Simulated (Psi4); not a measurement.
**GeSe (Germanium monoselenide): TPSS/aug-cc-pVTZ**

What is the vertical ionisation energy of GeSe (Germanium monoselenide) at TPSS/aug-cc-pVTZ? 

The calculation is run with Psi4 1.11.

3 further runs of the same task are left out: 3 that didn't finish.

## (1) The structure to begin with

GeSe: 2 atoms, total charge 0, spin state singlet. SMILES: `[Ge-]#[Se+]`. The bond length is the measured one.

Bond lengths: Ge1–Se2 2.135 Å.

## (2) The energy at TPSS/aug-cc-pVTZ

Contents of gese.xyz:

```xyz
2
GeSe
Ge     0.000000     0.000000     0.000000
Se     0.000000     0.000000     2.134629
```

Contents of calc.py:

```python
import psi4

psi4.set_memory(1600000000)
psi4.set_num_threads(1)
psi4.set_output_file('output.dat', False)

with open('gese.xyz') as f:
    atoms = ''.join(f.readlines()[2:])
m = psi4.geometry('0 1\n' + atoms + 'symmetry c1')

psi4.set_options({
    'puream': True,
    'e_convergence': 1e-09,
    'd_convergence': 1e-08,
    'scf_type': 'pk',
    'dft_radial_points': 99,
    'dft_spherical_points': 590,
})

e, wfn = psi4.energy('tpss/aug-cc-pVTZ', molecule=m, return_wfn=True)
psi4.oeprop(wfn, 'MULLIKEN_CHARGES', 'LOWDIN_CHARGES', 'MAYER_INDICES', title='TPSS')
print('E =', round(e, 9))
```

Command:

```console
python calc.py
```

output.dat:

```text
[...]
  Running in c1 symmetry.
[...]
  Nuclear repulsion =  269.716566770600423
[...]
  Multiplicity = 1
[...]
  Nalpha       = 33
  Nbeta        = 33
[...]
    Number of basis functions: 118
[...]
   @RKS iter   1: -4476.98713492197930   -3.93410e+00   2.23160e-02 ADIIS/DIIS
[...]
   @RKS iter  12: -4478.58163241502552    1.81899e-12   3.78121e-09 DIIS
[...]
    Orbital Energies [Eh]
    ---------------------
    Doubly Occupied:
       1A   -452.802461     2A   -397.761953     3A    -57.545283
       4A    -51.614929     5A    -51.614929     6A    -51.614534
       7A    -49.337565     8A    -43.875756     9A    -43.875756
      10A    -43.872980    11A     -7.605175    12A     -6.062171
      13A     -5.560408    14A     -5.560408    15A     -5.559972
      16A     -4.251190    17A     -4.251190    18A     -4.243083
      19A     -1.966768    20A     -1.966090    21A     -1.966089
      22A     -1.966026    23A     -1.966026    24A     -1.126960
      25A     -1.126960    26A     -1.121857    27A     -1.121290
      28A     -1.121290    29A     -0.635733    30A     -0.422239
      31A     -0.247909    32A     -0.247448    33A     -0.247448
[...]
  @RKS Final Energy: -4478.58163241502552
   => Energetics <=
    Nuclear Repulsion Energy =            269.7165667706004228
    One-Electron Energy =               -6775.6635511968379433
    Two-Electron Energy =                2193.3767391221417711
    DFT Exchange-Correlation Energy =    -166.0113871109299453
    Empirical Dispersion Energy =           0.0000000000000000
    VV10 Nonlocal Energy =                  0.0000000000000000
    Total Energy =                      -4478.5816324150255241
[...]
 Multipole Moments:
 ------------------------------------------------------------------------------------
     Multipole            Electronic (a.u.)      Nuclear  (a.u.)        Total (a.u.)
 ------------------------------------------------------------------------------------
 L = 1.  Multiply by 2.5417464519 to convert [e a0] to [Debye]
 Dipole X            :         -0.0000000            0.0000000           -0.0000000
 Dipole Y            :         -0.0000000            0.0000000           -0.0000000
 Dipole Z            :          0.5099639           -1.1539755           -0.6440116
 Magnitude           :                                                    0.6440116
[...]
  Mulliken Charges: (a.u.)
   Center  Symbol    Alpha    Beta     Spin     Total
       1    GE    15.88532 15.88532  0.00000  0.22936
       2    SE    17.11468 17.11468  0.00000 -0.22936
   Total alpha = 33.00000, Total beta = 33.00000, Total charge = -0.00000
  Lowdin Charges: (a.u.)
   Center  Symbol    Alpha    Beta     Spin     Total
       1    GE    16.04231 16.04231  0.00000 -0.08462
       2    SE    16.95769 16.95769  0.00000  0.08462
  Total alpha = 33.00000, Total beta = 33.00000, Total charge =  0.00000
[...]
```

The script printed:

```text
E = -4478.581632415
```

Run time: 92 s. Hardware: 1 thread of AMD EPYC 7R43 (Zen 3), shared host; peak memory 1.5 GiB.

## (3) The doublet cation: energy and forces at UTPSS/aug-cc-pVTZ

Contents of input.json:

```json
{
 "schema_name": "qcschema_input",
 "schema_version": 1,
 "molecule": {
  "schema_name": "qcschema_molecule",
  "schema_version": 2,
  "symbols": ["Ge", "Se"],
  "geometry": [0.0, 0.0, 0.0, 0.0, 0.0, 4.03386419],
  "molecular_charge": 1,
  "molecular_multiplicity": 2,
  "fix_symmetry": "c1",
  "fix_com": true,
  "fix_orientation": true
 },
 "driver": "gradient",
 "model": {
  "method": "tpss",
  "basis": "aug-cc-pVTZ"
 },
 "keywords": {
  "reference": "uks",
  "puream": true,
  "e_convergence": 1e-09,
  "d_convergence": 1e-08,
  "scf_type": "pk",
  "dft_radial_points": 99,
  "dft_spherical_points": 590,
  "maxiter": 100,
  "scf_properties": ["LOWDIN_CHARGES", "MAYER_INDICES", "DIPOLE"]
 }
}
```

Command:

```console
psi4 --qcschema input.json -n 1 --memory 1600MB
```

stdout:

```text
[...]
  Running in c1 symmetry.
[...]
  Nuclear repulsion =  269.716566734488879
[...]
  Multiplicity = 2
[...]
  Nalpha       = 33
  Nbeta        = 32
[...]
    Number of basis functions: 118
[...]
   @UKS iter   1: -4476.81650438499946   -3.76347e+00   2.16006e-02 ADIIS/DIIS
[...]
   @UKS iter  15: -4478.21966467063885   -1.81899e-12   3.54637e-09 DIIS
[...]
   @S^2 Observed:                7.541408967E-01
[...]
    Orbital Energies [Eh]
    ---------------------
    Alpha Occupied:
       1A   -453.087764     2A   -398.025283     3A    -57.829376
       4A    -51.902670     5A    -51.897773     6A    -51.897692
       7A    -49.599870     8A    -44.139075     9A    -44.137665
      10A    -44.135111    11A     -7.890197    12A     -6.324841
      13A     -5.854800    14A     -5.841411    15A     -5.840031
      16A     -4.516539    17A     -4.512028    18A     -4.504861
      19A     -2.258954    20A     -2.256042    21A     -2.254524
      22A     -2.244935    23A     -2.244409    24A     -1.390757
      25A     -1.390188    26A     -1.385851    27A     -1.383366
      28A     -1.381769    29A     -0.922871    30A     -0.677930
      31A     -0.537386    32A     -0.502492    33A     -0.493028
[...]
  @UKS Final Energy: -4478.21966467063885
   => Energetics <=
    Nuclear Repulsion Energy =            269.7165667344888789
    One-Electron Energy =               -6757.7228736544393541
    Two-Electron Energy =                2175.5648453661742678
    DFT Exchange-Correlation Energy =    -165.7782031168628691
    Empirical Dispersion Energy =           0.0000000000000000
    VV10 Nonlocal Energy =                  0.0000000000000000
    Total Energy =                      -4478.2196646706388492
[...]
 Multipole Moments:
 ------------------------------------------------------------------------------------
     Multipole            Electronic (a.u.)      Nuclear  (a.u.)        Total (a.u.)
 ------------------------------------------------------------------------------------
 L = 1.  Multiply by 2.5417464519 to convert [e a0] to [Debye]
 Dipole X            :         -0.0000003            0.0000000           -0.0000003
 Dipole Y            :          0.0000003            0.0000000            0.0000003
 Dipole Z            :       -135.6241927          137.1513825            1.5271897
 Magnitude           :                                                    1.5271897
[...]
  -Total Gradient:
     Atom            X                  Y                   Z
    ------   -----------------  -----------------  -----------------
       1       -0.000000001084     0.000000001121     0.070021164660
       2        0.000000001090    -0.000000001122    -0.070033125853
[...]
```

The result, in JSON:

```text
{
 "driver": "gradient",
 "model": {
  "method": "tpss",
  "basis": "aug-cc-pVTZ"
 },
 "success": true,
 "return_result": [-1.0844602571564675e-09, 1.1212136548955775e-09, 0.07002116465965247, 1.0899972078008054e-09, -1.1218710854800126e-09, -0.07003312585320609],
 "properties": {
  "calcinfo_nbasis": 118,
  "calcinfo_nmo": 118,
  "calcinfo_nalpha": 33,
  "calcinfo_nbeta": 32,
  "calcinfo_natom": 2,
  "nuclear_repulsion_energy": 269.7165667344889,
  "return_energy": -4478.219664670639,
  "return_gradient": [-1.0844602571564675e-09, 1.1212136548955775e-09, 0.07002116465965247, 1.0899972078008054e-09, -1.1218710854800126e-09, -0.07003312585320609],
  "scf_one_electron_energy": -6757.722873654439,
  "scf_two_electron_energy": 2175.5648453661743,
  "scf_xc_energy": -165.77820311686287,
  "scf_dipole_moment": [-3.36056905210146e-07, 3.481754952808775e-07, 1.5271897333787763],
  "scf_total_energy": -4478.219664670639,
  "scf_total_gradient": [-1.0844602571564675e-09, 1.1212136548955775e-09, 0.07002116465965247, 1.0899972078008054e-09, -1.1218710854800126e-09, -0.07003312585320609],
  "scf_iterations": 15
 }
}
```

Wall time 7.1 min (1 thread of AMD EPYC 7R43 (Zen 3), shared host); peak memory 1.5 GiB.

## (4) What came out

Level: TPSS/aug-cc-pVTZ.

```
                                          quantity           value
                        singlet GeSe: total energy  -4478.58163 Eh
                       singlet GeSe: dipole moment          1.64 D
                         singlet GeSe: HOMO energy        -6.73 eV
                         singlet GeSe: LUMO energy        -3.16 eV
                       singlet GeSe: HOMO–LUMO gap         3.57 eV
                      doublet cation: total energy  -4478.21966 Eh
doublet cation: HOMO energy (highest over α and β)       -13.23 eV
 doublet cation: LUMO energy (lowest over α and β)       -12.98 eV
                              doublet cation: ⟨S²⟩           0.754
          doublet cation: largest force on an atom      3.601 eV/Å
vertical ionisation energy (to the doublet cation)        9.850 eV
```

**Reading.** Removing an electron at fixed nuclei costs 9.85 eV (950 kJ/mol). The negative HOMO energy of the first species, 6.73 eV, lies 3.12 eV below that difference.
